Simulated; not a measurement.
# Zn4HO: a trial structure relaxed

Aim: relax a trial structure of Zn4HO and see where it ends.

Computed with an electronic-structure code (DFT PBE, scalar-relativistic, plane waves, PAW, unless a step's input says otherwise).

**1. The starting structure**

It takes space group P-43m (No. 215, cubic). The conventional cell has a = 4.704 Å, b = 4.704 Å, c = 4.704 Å, α = 90.00°, β = 90.00°, γ = 90.00°. Zn (site symmetry 3m) is surrounded by 1 H at 2.04 Å and 1 O at 2.04 Å. Around H (site symmetry -43m) lie 4 Zn at 2.04 Å. O (site symmetry -43m) is surrounded by 4 Zn at 2.04 Å.

As a file:

```cif
data_structure
_symmetry_space_group_name_H-M 'P-43m'
_symmetry_Int_Tables_number 215
_cell_length_a 4.7042
_cell_length_b 4.7042
_cell_length_c 4.7042
_cell_angle_alpha 90.000
_cell_angle_beta 90.000
_cell_angle_gamma 90.000
_cell_volume 104.10
loop_
_atom_site_label
_atom_site_type_symbol
_atom_site_symmetry_multiplicity
_atom_site_Wyckoff_symbol
_atom_site_fract_x
_atom_site_fract_y
_atom_site_fract_z
_atom_site_occupancy
Zn1 Zn 4 e 0.25000 0.25000 0.25000 1
H1 H 1 b 0.50000 0.50000 0.50000 1
O1 O 1 a 0.00000 0.00000 0.00000 1
```

The cell is invented: ordered mixture on the anion sites of cuprite (P-43m, No. 215). Lengths come from tabulated atomic sizes and are only a guess.

**2. Probe: one point on a coarse mesh**

File input.yaml:

```yaml
crystal:
  lattice:
    - [4.70424999, 0.0, 0.0]
    - [0.0, 4.70424999, 0.0]
    - [0.0, 0.0, 4.70424999]
  atoms:
    - { symbol: Zn, position: [0.25, 0.25, 0.25] }
    - { symbol: Zn, position: [0.75, 0.75, 0.25] }
    - { symbol: Zn, position: [0.75, 0.25, 0.75] }
    - { symbol: Zn, position: [0.25, 0.75, 0.75] }
    - { symbol: H, position: [0.5, 0.5, 0.5] }
    - { symbol: O, position: [0.0, 0.0, 0.0] }
basis:
  ecutwfc: 420
kpoints:
  mp_grid: { grid: [4, 4, 4] }
hamiltonian:
  xc: pbe
scf:
  occupations: { method: gaussian, width: 0.1 }
  lower_state_search: "off"
output:
  forces: true
  stress: true
  eigenvalues: true
```

On the command line:

```bash
$ dft run input.yaml --threads 1 --pin off --max-ram 2048MiB --backend cpu --events-out ev --progress --plain --runs-dir out
```

Log (excerpt; [...] marks lines left out):

```text
[...]
SCF converged after 7 iterations
Free energy (F): -13856.548739 eV
[...]
E sigma→0 (E₀):  -13856.543273 eV
Entropy (-TS):   -0.010932 eV (-1.822 meV/atom)
Fermi energy:    6.185487 eV
[...]
--- Forces (eV/Å), atoms counted from 1 ---
  atom   1  Zn     0.19137908     0.19137908     0.19137908
  atom   2  Zn    -0.19137908    -0.19137908     0.19137908
  atom   3  Zn    -0.19137908     0.19137908    -0.19137908
  atom   4  Zn     0.19137908    -0.19137908    -0.19137908
  atom   5  H     -0.00000000     0.00000000     0.00000000
  atom   6  O     -0.00000000     0.00000000     0.00000000
[...]
--- Stress (GPa, compression-positive) ---
       -7.254651       0.000000      -0.000000
       -0.000000      -7.254651      -0.000000
        0.000000      -0.000000      -7.254651
  P = ⅓ Tr σ = -7.2547 GPa (-72.547 kbar)
--- Band table (eV; the first three rows and the last of 10) ---
[...]
```

Run time: 3 s. Hardware: 1 thread of Arm Neoverse V2, shared host; peak memory 0.3 GiB.

From the probe: pressure -7.3 GPa, largest force 0.33 eV/Å, gap on this mesh none (metal). A cheap, loose relaxation comes first.

**3. Spin check on a coarse mesh**

Changes to input.yaml since step 2:

```diff
@@ -11,3 +11,3 @@
     - { symbol: H, position: [0.5, 0.5, 0.5] }
-    - { symbol: O, position: [0.0, 0.0, 0.0] }
+    - { symbol: O, position: [0.0, 0.0, 0.0], spin: 1.0 }
 basis:
@@ -25 +25,4 @@
   eigenvalues: true
+  populations: true
+magnetization:
+  spin_polarized: true
```

On the command line:

```bash
$ dft run input.yaml --threads 1 --pin off --max-ram 2048MiB --backend cpu --events-out ev --progress --plain --runs-dir out
```

Log (excerpt; [...] marks lines left out):

```text
[...]
SCF converged after 16 iterations
Magnetization: 0.0000 μB (27.5000 up, 27.5000 down)
Absolute magnetization: 0.0000 μB (∫|ρ↑−ρ↓|, with the PAW one-centre terms)
Spin contamination: 0.0000 ħ² per cell (⟨S²⟩ above its minimum at these occupations)
[...]
        0.000000      -0.000000      -7.254837
  P = ⅓ Tr σ = -7.2548 GPa (-72.548 kbar)
--- Band table (eV; the first three rows and the last of 20) ---
[...]
--- Löwdin populations: 6 sites ---
  site symbol       q [e]    m [muB]
     0     Zn     11.2724     0.0000
     1     Zn     11.2724     0.0000
     2     Zn     11.2724     0.0000
     3     Zn     11.2724     0.0000
     4      H      1.4070     0.0000
     5      O      7.2269     0.0000
  spilling = 0.023206 (of n_electrons = 55.000000)
```

Wall time 12 s (1 thread of Arm Neoverse V2, shared host); peak memory 0.33 GiB.

By site:

| atom | Löwdin electrons |
| --- | --- |
| Zn1 | 11.27 |
| Zn2 | 11.27 |
| Zn3 | 11.27 |
| Zn4 | 11.27 |
| H5 | 1.41 |
| O6 | 7.23 |

The Löwdin counts miss 1.28 of the 55 electrons, which the atomic orbitals do not span, so they are no charges.

The same cell is solved with trial moments on O. The largest site moment that stays is 0.00 μB and the cell's total 0.00 μB. The workflow keeps spin only above 0.25 μB on a site, so the next run goes without spin.

(Continued in part 2 of 3.)
